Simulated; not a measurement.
# Nb2Sn: a trial structure relaxed, part 3 of 3

Aim: relax Nb2Sn from this start, CaCl2 type (Pnnm, No. 58), and see where it ends.

DFT PBE, scalar-relativistic, plane waves, PAW. The steps go on from the part before.

### Step 5. Relaxing cell and atoms

The input, input.yaml:

```yaml
crystal:
  lattice:
    - [-1.4253750086, 2.5734754031, 4.0702058811]
    - [1.4253750086, -2.5734754031, 4.0702058811]
    - [1.4253750086, 2.5734754031, -4.0702058811]
  atoms:
    - { symbol: Nb, position: [0.6743270597, 0.1743270597, 0.5] }
    - { symbol: Nb, position: [0.3256729403, 0.8256729403, 0.5] }
    - { symbol: Sn, position: [0.0, 0.0, 0.0] }
basis:
  ecutwfc: 420
kpoints:
  mp_grid: { grid: [18, 18, 18] }
hamiltonian:
  xc: pbe
scf:
  occupations: { method: gaussian, width: 0.1 }
output:
  forces: true
  stress: true
  eigenvalues: true
relax:
  adjacent_minimum: "off"
  f_tol: 0.01
  max_steps: 80
  cell: { stress_tol: 0.05 }
```

The run is started by

```sh
> dft run input.yaml --threads 1 --pin off --max-ram 2560MiB --backend cpu --events-out ev --progress --plain --runs-dir out
```

Standard output:

```text
Warning: RAYON_NUM_THREADS=1 ignored (pool sized by the plan → 1); use --threads N
Engine: dft, aarch64-unknown-linux-gnu
Pseudopotentials: kind: paw
Pseudopotential: Nb, paw, valence charge 13, recommended cutoff 420 eV (normal), Nb.paw
Pseudopotential: Sn, paw, valence charge 14, recommended cutoff 420 eV (normal), Sn.paw
Functional definition: PBE
  parameter kappa = 0.804
  parameter beta = 0.06672455060314922
  exchange = pbe_x(kappa = kappa, mu = beta*pi^2/3)
  correlation = pbe_c(beta = beta)
Crystal: 3 atoms, lattice volume = 59.721 Å³
Basis set: ecut = 420 eV, 1169 PW (Γ), exchange–correlation on 72×72×72 points (8 copies of the dense FFT grid, shifted against one another)
Bands: 24, of which v1, the nominal top of the filled ones, is band 20 counted from 1 (19 counted from 0)
Symmetry: 8 space group operations
Space group: Immm (ITA 71), of the structure as read, at distance tolerance 3.9e-5 Å
k-points: 865 of 5832
Non-local potential: Nb, projectors of the file, l = 0: 3, l = 1: 2, l = 2: 2, l = 3: 1
Non-local potential: Sn, projectors of the file, l = 0: 2, l = 1: 2, l = 2: 2, l = 3: 2
PAW form: soft (Blöchl's): semilocal exchange-correlation on the pseudo side does not see the compensation charge
PAW one-centre angular grid: Nb, 590 points (default); XC on 64 Gauss nodes
PAW one-centre angular grid: Sn, 590 points (default); XC on 64 Gauss nodes
Initial density: superposition of atomic densities (neutral atoms: chi_scale 0, normalization atom), corrected by the library's trained network
Initial wavefunctions: pseudopotential atomic-orbital guess
Functional: x = pbe(κ = 0.804, μ = 0.2195149727645171), c = pbe(β = 0.06672455060314922)
SCF iter   1: F=—  HF=-15128.294193 eV  |F-HF|=—  |Δ(HF+E_count)|=         —  Δρ=6.44e-3  dr2=2.43e-2  ethr=1.77e-3  ⟨swp⟩=6.0  Hψ=94226  notcnv=0
preconditioner: auto → Kerker (q_TF=auto, 2.552 Å⁻¹)  [metal: Δε(μ)=0.000 eV  Ē_g=12.188 eV  σ=0.100 eV  W_gap=0.00  n_scr=16 (ndim 8)  ℏωp=23.5 eV  f_vac=0.000  D(μ)=2.46/eV (n_scr^D=20)]
SCF iter   2: F=—  HF=-15128.289923 eV  |F-HF|=—  |Δ(HF+E_count)|=   4.27e-3  Δρ=3.41e-3  dr2=7.21e-3  ethr=6.08e-5  ⟨swp⟩=1.3  Hψ=28271  notcnv=0
SCF iter   3: F=—  HF=-15128.288556 eV  |F-HF|=—  |Δ(HF+E_count)|=   1.37e-3  Δρ=4.92e-4  dr2=1.20e-4  ethr=1.80e-5  ⟨swp⟩=2.0  Hψ=26113  notcnv=0
SCF iter   4: F=—  HF=-15128.288564 eV  |F-HF|=—  |Δ(HF+E_count)|=   7.70e-6  Δρ=1.06e-4  dr2=4.47e-6  ethr=3.01e-7  ⟨swp⟩=2.5  Hψ=37079  notcnv=0
SCF iter   5: F=—  HF=-15128.288562 eV  |F-HF|=—  |Δ(HF+E_count)|=   1.64e-6  Δρ=2.97e-5  dr2=5.28e-7  ethr=1.12e-8  ⟨swp⟩=2.1  Hψ=29496  notcnv=0
SCF iter   6: F=-15128.288562 eV  HF=-15128.288562 eV  |F-HF|=5.02e-10  |Δ(HF+E_count)|=   2.68e-9  Δρ=5.35e-6  dr2=1.44e-8  ethr=2.50e-10  ⟨swp⟩=6.7  Hψ=84745  notcnv=0
SCF 1 converged in 6 iterations: F = -15128.288562 eV  dr2 = 1.44e-8
relax step   1: F+E_penalty+E_count = -15128.28856227 eV  Δ(F+E_penalty+E_count) = +0.000e0 eV  max|allowed force component| = 4.771e-2 eV/Å  Δτ_max = 0.0000 Å  P = +0.163 GPa  Ω = 59.721 Å³  (6 SCF iters, dr2 threshold 1.00e-7 eV, accepted)
Crystal: 3 atoms, lattice volume = 59.835 Å³
Basis set: ecut = 420 eV, 1177 PW (Γ), exchange–correlation on 72×72×72 points (8 copies of the dense FFT grid, shifted against one another)
Initial density: handed on by an earlier stage of this run
Initial wavefunctions: those handed on with the density
iter 1 solved again at ethr=7.91e-6 eV; its pass at ethr=3.10e-3 eV (dr2=3.16e-3 eV) is discarded
SCF iter   1: F=—  HF=-15128.288024 eV  |F-HF|=—  |Δ(HF+E_count)|=         —  Δρ=2.05e-3  dr2=3.05e-3  ethr=7.91e-6  ⟨swp⟩=1.9  Hψ=124463  notcnv=0
preconditioner: auto → Kerker (q_TF=auto, 2.551 Å⁻¹)  [metal: Δε(μ)=0.002 eV  Ē_g=12.118 eV  σ=0.100 eV  W_gap=0.01  n_scr=16 (ndim 8)  ℏωp=23.5 eV  f_vac=0.000  D(μ)=2.59/eV (n_scr^D=20)]
SCF iter   2: F=—  HF=-15128.287550 eV  |F-HF|=—  |Δ(HF+E_count)|=   4.74e-4  Δρ=1.20e-3  dr2=1.16e-3  ethr=7.63e-6  ⟨swp⟩=1.0  Hψ=20768  notcnv=0
SCF iter   3: F=—  HF=-15128.287266 eV  |F-HF|=—  |Δ(HF+E_count)|=   2.84e-4  Δρ=1.68e-4  dr2=2.11e-5  ethr=2.90e-6  ⟨swp⟩=2.0  Hψ=25828  notcnv=0
SCF iter   4: F=—  HF=-15128.287262 eV  |F-HF|=—  |Δ(HF+E_count)|=   4.34e-6  Δρ=3.49e-5  dr2=5.60e-7  ethr=5.28e-8  ⟨swp⟩=2.1  Hψ=27337  notcnv=0
iter 5 did not close the SCF: its close was put off for the readings that it lacked (scf_convergence_deferred on its scf_iter line)
SCF iter   5: F=-15128.287262 eV  HF=-15128.287262 eV  |F-HF|=4.95e-8  |Δ(HF+E_count)|=   3.36e-8  Δρ=9.68e-6  dr2=5.97e-8  ethr=1.40e-9  ⟨swp⟩=2.0  Hψ=31017  notcnv=0
SCF iter   6: F=-15128.287262 eV  HF=-15128.287262 eV  |F-HF|=1.82e-12  |Δ(HF+E_count)|=   2.11e-8  Δρ=2.83e-6  dr2=3.79e-9  ethr=1.49e-10  ⟨swp⟩=2.8  Hψ=73868  notcnv=0
SCF 2 converged in 6 iterations: F = -15128.287262 eV  dr2 = 3.79e-9
relax step   2: F+E_penalty+E_count = -15128.28726211 eV  Δ(F+E_penalty+E_count) = +1.300e-3 eV  max|allowed force component| = 1.155e-1 eV/Å  Δτ_max = 0.0137 Å  P = -0.029 GPa  Ω = 59.835 Å³  energy of the carried Pulay correction = -3.236e-5 eV  (6 SCF iters, dr2 threshold 3.00e-7 eV, rejected (line search))
Crystal: 3 atoms, lattice volume = 59.818 Å³
iter 1 solved again at ethr=2.64e-6 eV; its pass at ethr=3.10e-3 eV (dr2=1.06e-3 eV) is discarded
SCF iter   1: F=—  HF=-15128.289856 eV  |F-HF|=—  |Δ(HF+E_count)|=         —  Δρ=1.31e-3  dr2=1.20e-3  ethr=2.64e-6  ⟨swp⟩=2.0  Hψ=118135  notcnv=0
preconditioner: auto → Kerker (q_TF=auto, 2.551 Å⁻¹)  [metal: Δε(μ)=0.001 eV  Ē_g=12.118 eV  σ=0.100 eV  W_gap=0.00  n_scr=16 (ndim 8)  ℏωp=23.5 eV  f_vac=0.000  D(μ)=2.59/eV (n_scr^D=20)]
SCF iter   2: F=—  HF=-15128.289682 eV  |F-HF|=—  |Δ(HF+E_count)|=   1.74e-4  Δρ=7.52e-4  dr2=4.33e-4  ethr=2.64e-6  ⟨swp⟩=1.0  Hψ=20792  notcnv=0
SCF iter   3: F=—  HF=-15128.289575 eV  |F-HF|=—  |Δ(HF+E_count)|=   1.06e-4  Δρ=1.10e-4  dr2=1.46e-5  ethr=1.08e-6  ⟨swp⟩=2.0  Hψ=25588  notcnv=0
SCF iter   4: F=—  HF=-15128.289570 eV  |F-HF|=—  |Δ(HF+E_count)|=   5.51e-6  Δρ=3.44e-5  dr2=4.49e-7  ethr=3.64e-8  ⟨swp⟩=2.0  Hψ=25891  notcnv=0
SCF iter   5: F=—  HF=-15128.289570 eV  |F-HF|=—  |Δ(HF+E_count)|=   1.32e-8  Δρ=1.18e-5  dr2=7.51e-8  ethr=1.12e-9  ⟨swp⟩=2.0  Hψ=31250  notcnv=0
SCF iter   6: F=—  HF=-15128.289570 eV  |F-HF|=—  |Δ(HF+E_count)|=   3.82e-8  Δρ=3.07e-6  dr2=5.11e-9  ethr=1.88e-10  ⟨swp⟩=2.0  Hψ=28623  notcnv=0
SCF iter   7: F=—  HF=-15128.289570 eV  |F-HF|=—  |Δ(HF+E_count)|=  2.13e-10  Δρ=6.78e-7  dr2=1.70e-10  ethr=1.28e-11  ⟨swp⟩=2.0  Hψ=30977  notcnv=0
SCF iter   8: F=-15128.289570 eV  HF=-15128.289570 eV  |F-HF|=7.28e-12  |Δ(HF+E_count)|=  3.64e-12  Δρ=1.56e-7  dr2=1.13e-11  ethr=1.00e-12  ⟨swp⟩=6.0  Hψ=87661  notcnv=0
SCF 3 converged in 8 iterations: F = -15128.289570 eV  dr2 = 1.13e-11
relax step   3: F+E_penalty+E_count = -15128.28956979 eV  Δ(F+E_penalty+E_count) = -1.008e-3 eV  max|allowed force component| = 1.234e-3 eV/Å  Δτ_max = 0.0044 Å  P = -0.039 GPa  Ω = 59.818 Å³  energy of the carried Pulay correction = -2.755e-5 eV  (8 SCF iters, accepted)
Crystal: 3 atoms, lattice volume = 59.794 Å³
iter 1 solved again at ethr=1.84e-9 eV; its pass at ethr=3.10e-3 eV (dr2=7.34e-7 eV) is discarded
SCF iter   1: F=—  HF=-15128.289581 eV  |F-HF|=—  |Δ(HF+E_count)|=         —  Δρ=2.86e-5  dr2=9.11e-7  ethr=1.84e-9  ⟨swp⟩=3.0  Hψ=129954  notcnv=0
preconditioner: auto → Kerker (q_TF=auto, 2.551 Å⁻¹)  [metal: Δε(μ)=0.003 eV  Ē_g=12.126 eV  σ=0.100 eV  W_gap=0.02  n_scr=16 (ndim 8)  ℏωp=23.5 eV  f_vac=0.000  D(μ)=2.58/eV (n_scr^D=20)]
SCF iter   2: F=—  HF=-15128.289580 eV  |F-HF|=—  |Δ(HF+E_count)|=   6.54e-7  Δρ=1.66e-5  dr2=3.26e-7  ethr=1.84e-9  ⟨swp⟩=1.3  Hψ=21230  notcnv=0
SCF iter   3: F=—  HF=-15128.289580 eV  |F-HF|=—  |Δ(HF+E_count)|=   7.70e-8  Δρ=3.11e-6  dr2=9.67e-9  ethr=8.15e-10  ⟨swp⟩=2.0  Hψ=26414  notcnv=0
iter 4 did not close the SCF: its close was put off for the readings that it lacked (scf_convergence_deferred on its scf_iter line)
SCF iter   4: F=-15128.289580 eV  HF=-15128.289580 eV  |F-HF|=2.02e-10  |Δ(HF+E_count)|=   2.62e-9  Δρ=7.33e-7  dr2=3.08e-10  ethr=2.42e-11  ⟨swp⟩=2.0  Hψ=30861  notcnv=0
iter 5 did not close the SCF: its close was put off for the readings that it lacked (scf_convergence_deferred on its scf_iter line)
SCF iter   5: F=-15128.289580 eV  HF=-15128.289580 eV  |F-HF|=0.00e0  |Δ(HF+E_count)|=  1.22e-10  Δρ=2.02e-7  dr2=2.26e-11  ethr=1.00e-12  ⟨swp⟩=2.0  Hψ=31489  notcnv=0
SCF iter   6: F=-15128.289580 eV  HF=-15128.289580 eV  |F-HF|=0.00e0  |Δ(HF+E_count)|=    0.00e0  Δρ=4.05e-8  dr2=9.90e-13  ethr=1.00e-12  ⟨swp⟩=1.0  Hψ=44985  notcnv=0
SCF 4 converged in 6 iterations: F = -15128.289580 eV  dr2 = 9.90e-13
relax step   4: F+E_penalty+E_count = -15128.28957992 eV  Δ(F+E_penalty+E_count) = -1.013e-5 eV  max|allowed force component| = 7.012e-4 eV/Å  Δτ_max = 0.0001 Å  P = +0.018 GPa  Ω = 59.794 Å³  energy of the carried Pulay correction = -2.067e-5 eV  (6 SCF iters, dr2 threshold 8.77e-9 eV, accepted)
Initial wavefunctions: pseudopotential atomic-orbital guess (no wavefunctions were taken with the density)
iter 1 solved again at ethr=1.02e-8 eV; its pass at ethr=3.10e-3 eV (dr2=4.10e-6 eV) is discarded
SCF iter   1: F=—  HF=-15128.289604 eV  |F-HF|=—  |Δ(HF+E_count)|=         —  Δρ=7.95e-6  dr2=3.27e-9  ethr=1.02e-8  ⟨swp⟩=3.8  Hψ=154799  notcnv=0
preconditioner: auto → Kerker (q_TF=auto, 2.551 Å⁻¹)  [metal: Δε(μ)=0.003 eV  Ē_g=12.127 eV  σ=0.100 eV  W_gap=0.02  n_scr=16 (ndim 8)  ℏωp=23.5 eV  f_vac=0.000  D(μ)=2.58/eV (n_scr^D=20)]
SCF iter   2: F=—  HF=-15128.289603 eV  |F-HF|=—  |Δ(HF+E_count)|=   5.23e-7  Δρ=4.14e-6  dr2=8.89e-10  ethr=8.18e-12  ⟨swp⟩=2.4  Hψ=38696  notcnv=0
iter 3 did not close the SCF: its close was put off for the readings that it lacked (scf_convergence_deferred on its scf_iter line)
SCF iter   3: F=-15128.289603 eV  HF=-15128.289603 eV  |F-HF|=5.46e-12  |Δ(HF+E_count)|=   1.41e-8  Δρ=2.16e-7  dr2=6.27e-12  ethr=2.22e-12  ⟨swp⟩=2.0  Hψ=34208  notcnv=0
iter 4 did not close the SCF: its close was put off for the readings that it lacked (scf_convergence_deferred on its scf_iter line)
SCF iter   4: F=-15128.289603 eV  HF=-15128.289603 eV  |F-HF|=1.82e-12  |Δ(HF+E_count)|=  1.09e-11  Δρ=4.61e-8  dr2=5.40e-13  ethr=1.00e-12  ⟨swp⟩=1.0  Hψ=20760  notcnv=0
iter 5 did not close the SCF: its close was put off for the readings that it lacked (scf_convergence_deferred on its scf_iter line)
SCF iter   5: F=-15128.289603 eV  HF=-15128.289603 eV  |F-HF|=0.00e0  |Δ(HF+E_count)|=    0.00e0  Δρ=6.12e-9  dr2=1.56e-14  ethr=1.00e-12  ⟨swp⟩=1.0  Hψ=20760  notcnv=0
iter 6 did not close the SCF: its close was put off for the readings that it lacked (scf_convergence_deferred on its scf_iter line)
SCF iter   6: F=-15128.289603 eV  HF=-15128.289603 eV  |F-HF|=7.28e-12  |Δ(HF+E_count)|=    0.00e0  Δρ=2.27e-9  dr2=2.60e-15  ethr=1.00e-12  ⟨swp⟩=1.0  Hψ=20760  notcnv=0
SCF iter   7: F=-15128.289603 eV  HF=-15128.289603 eV  |F-HF|=1.82e-12  |Δ(HF+E_count)|=    0.00e0  Δρ=6.13e-10  dr2=2.46e-16  ethr=1.00e-12  ⟨swp⟩=2.4  Hψ=55679  notcnv=0
SCF 5 converged in 7 iterations: F = -15128.289603 eV  dr2 = 2.46e-16
relax step   5: F+E_penalty+E_count = -15128.28960318 eV  Δ(F+E_penalty+E_count) = -2.325e-5 eV  max|allowed force component| = 6.991e-4 eV/Å  Δτ_max = 0.0000 Å  P = +0.018 GPa  Ω = 59.794 Å³  stress off target by 2.52e-2 GPa  SCF on the basis re-selected at this cell (its energy is not comparable with the rows above)  (7 SCF iters)
basis re-selected at this cell: Δ(F+E_penalty+E_count) = -2.325e-5 eV, ΔP = -0.000 GPa vs the last step (what re-selecting the basis moved, of the pressure what is left beyond the Pulay correction that the steps carried, after the strain that the cell walked since its last selection, with what the two solves' SCF thresholds leave and, on support functions, any second-order correction that the steps lacked; it is no measure of the basis error at this ecutwfc). This SCF's stress stands 2.52e-2 GPa from its target on what of the cell is left free (relax.cell.stress_tol is 5.00e-2 GPa) and its largest allowed force component is 6.99e-4 eV/Å (relax.f_tol is 1.00e-2 eV/Å): within both
SCF converged after 7 iterations
Free energy (F): -15128.289603 eV
Harris-Foulkes:  -15128.289603 eV  (|F-HF|=1.82e-12)
Internal energy: -15128.276723 eV  (E = F + TS)
E sigma→0 (E₀):  -15128.283163 eV
Entropy (-TS):   -0.012881 eV (-4.294 meV/atom)
Fermi energy:    15.856725 eV
--- Per-component energies (eV) ---
  E_band       = -201.503417
  E_kinetic    = 975.991650
  E_local      = -2153.833983  (includes V_loc(G=0)·N_el)
  E_nonlocal   = 208.953429
  E_hartree    = 931.594847
  E_xc         = -732.837258
  E_vxc        = -521.259502  (∫ρ·V_xc dr)
  E_paw        = -10285.883041  (= ΣΔE_a)
  E_vpaw       = -574.544719  (= ΣTr[D̂ρ^β])
  E_aug_tail   = 0.000013  (compensation charges beyond the density's cutoff)
  E_ewald      = -4072.262380
  E_smearing   = -0.012881  (= −TS)
  E_closure    = -0.000000  (closes the sum)
  Σ components = -15128.289603   (vs F -15128.289603, Δ=0.00e0)
--- Forces (eV/Å), atoms counted from 1 ---
  atom   1  Nb     0.00000000     0.00000000    -0.00069909
  atom   2  Nb     0.00000000     0.00000000     0.00069909
  atom   3  Sn     0.00000000     0.00000000    -0.00000000
  max |Σ_I F_I| component: 2.17e-19 eV/Å
--- Stress (GPa, compression-positive) ---
        0.021087       0.000000       0.000000
        0.000000       0.025246       0.000000
        0.000000       0.000000       0.007084
  P = ⅓ Tr σ = 0.0178 GPa (0.178 kbar)
--- Band table (eV; the first three rows and the last of 865) ---
  k-point 0: bands = ["-38.7625", "-38.6469", "-15.1248", "-14.9632", "-14.6013", "-14.5961", "-14.3042", "-14.2624", "-5.7252", "-5.2291", "-5.2288", "-5.2202", "-5.2020", "5.7901", "11.9336", "12.3592", "13.8078", "14.0107", "15.3481", "15.8850", "17.2834", "17.7452", "17.7775", "19.2448"]
  k-point 1: bands = ["-38.7585", "-38.6448", "-15.1215", "-14.9549", "-14.5987", "-14.5981", "-14.3305", "-14.2924", "-5.7072", "-5.2288", "-5.2286", "-5.2273", "-5.2090", "5.8652", "11.9239", "12.4095", "13.9613", "14.1212", "15.2898", "15.8192", "17.3050", "17.5625", "17.7628", "19.1446"]
  k-point 2: bands = ["-38.7471", "-38.6386", "-15.1121", "-14.9313", "-14.6073", "-14.5897", "-14.4049", "-14.3772", "-5.6552", "-5.2480", "-5.2293", "-5.2280", "-5.2278", "6.0872", "11.9315", "12.5532", "14.3729", "14.4429", "15.1127", "15.6336", "16.9330", "17.4933", "17.8095", "18.8502"]
  k-point 864: bands = ["-38.7061", "-38.7036", "-15.0942", "-15.0201", "-14.6378", "-14.5351", "-14.3471", "-14.2186", "-5.7259", "-5.2511", "-5.2414", "-5.2223", "-5.2015", "6.6833", "10.7221", "13.0044", "13.1470", "14.4397", "15.2241", "15.2780", "16.9851", "17.6425", "17.9493", "18.0159"]
--- Relaxed structure (4 steps of the walk, 3 accepted, 1 SCFs on fresh bases) ---
  F+E_penalty+E_count = -15128.28960318 eV   max|allowed force component| = 6.991e-4 eV/Å   (the final SCF, on the basis selected at the relaxed cell)
  cell:  # Å, volume = 59.7940 Å³
    - [-1.4308420743507115, 2.5683582189643808, 4.067710932210576]
    - [1.4308420743507115, -2.5683582189643808, 4.067710932210576]
    - [1.4308420743507115, 2.5683582189643808, -4.067710932210576]
  atoms:
    - { symbol: Nb, position: [0.674857055194384, 0.174857055194384, 0.5] }
    - { symbol: Nb, position: [0.3251429448056158, 0.8251429448056159, 0.4999999999999999] }
    - { symbol: Sn, position: [1.3173876979035609e-87, 1.3173876979035609e-87, 0.0] }
```

It took 7.2 min on 1 thread of Arm Neoverse V1, shared host; peak memory 1.2 GiB.

Relaxation path:

| step | energy from step 1 (eV/cell) | largest force component (eV/Å) | pressure (GPa) | volume (Å³) |
| --- | --- | --- | --- | --- |
| 1 | 0.0000 | 0.0477 | 0.16 | 59.72 |
| 2 | 0.0013 | 0.1155 | -0.03 | 59.84 |
| 3 | -0.0010 | 0.0012 | -0.04 | 59.82 |
| 4 | -0.0010 | 0.0007 | 0.02 | 59.79 |
| 5 | -0.0010 | 0.0007 | 0.02 | 59.79 |

Step 1 is the start. Step 5 repeats the geometry before it on a plane-wave basis chosen anew for that cell, so its energy need not be comparable with the rows above. Step 2 was tried and not accepted.

Lengths and angles in the start's conventional setting:

|  | before | after | change |
| --- | --- | --- | --- |
| a (Å) | 2.851 | 2.862 | +0.4 % |
| b (Å) | 5.147 | 5.137 | -0.2 % |
| c (Å) | 8.140 | 8.135 | -0.1 % |
| volume (Å³/atom) | 19.91 | 19.93 | +0.1 % |
| shortest distance (Å) | 2.838 | 2.845 | +0.2 % |
| space group (0.01 Å) | Immm | Immm | same |

Forces and stress were held to the start's 8 operations: a distortion of lower symmetry was not tested.

### Step 6. Results

The summary covers parts 1 to 3. Changes of volume or cell count from the first structure of part 1.

Formation energies count from the elements, computed with the same settings in runs not shown here.

```
                          quantity                                                                      value
               cell (conventional)  a = 2.862 Å, b = 5.137 Å, c = 8.135 Å, α = 90.00°, β = 90.00°, γ = 90.00°
                       space group                                                              Immm (No. 71)
                            volume                                                              19.93 Å³/atom
                   gap on the mesh                                                               none (metal)
formation energy from the elements                                                             +0.166 eV/atom
```

**Reading.** The structure ended in another space group than at the start: Pnnm to Immm. The formation energy of +0.17 eV/atom is positive, so the elements lie lower than this structure; another structure of the compound can lie lower.
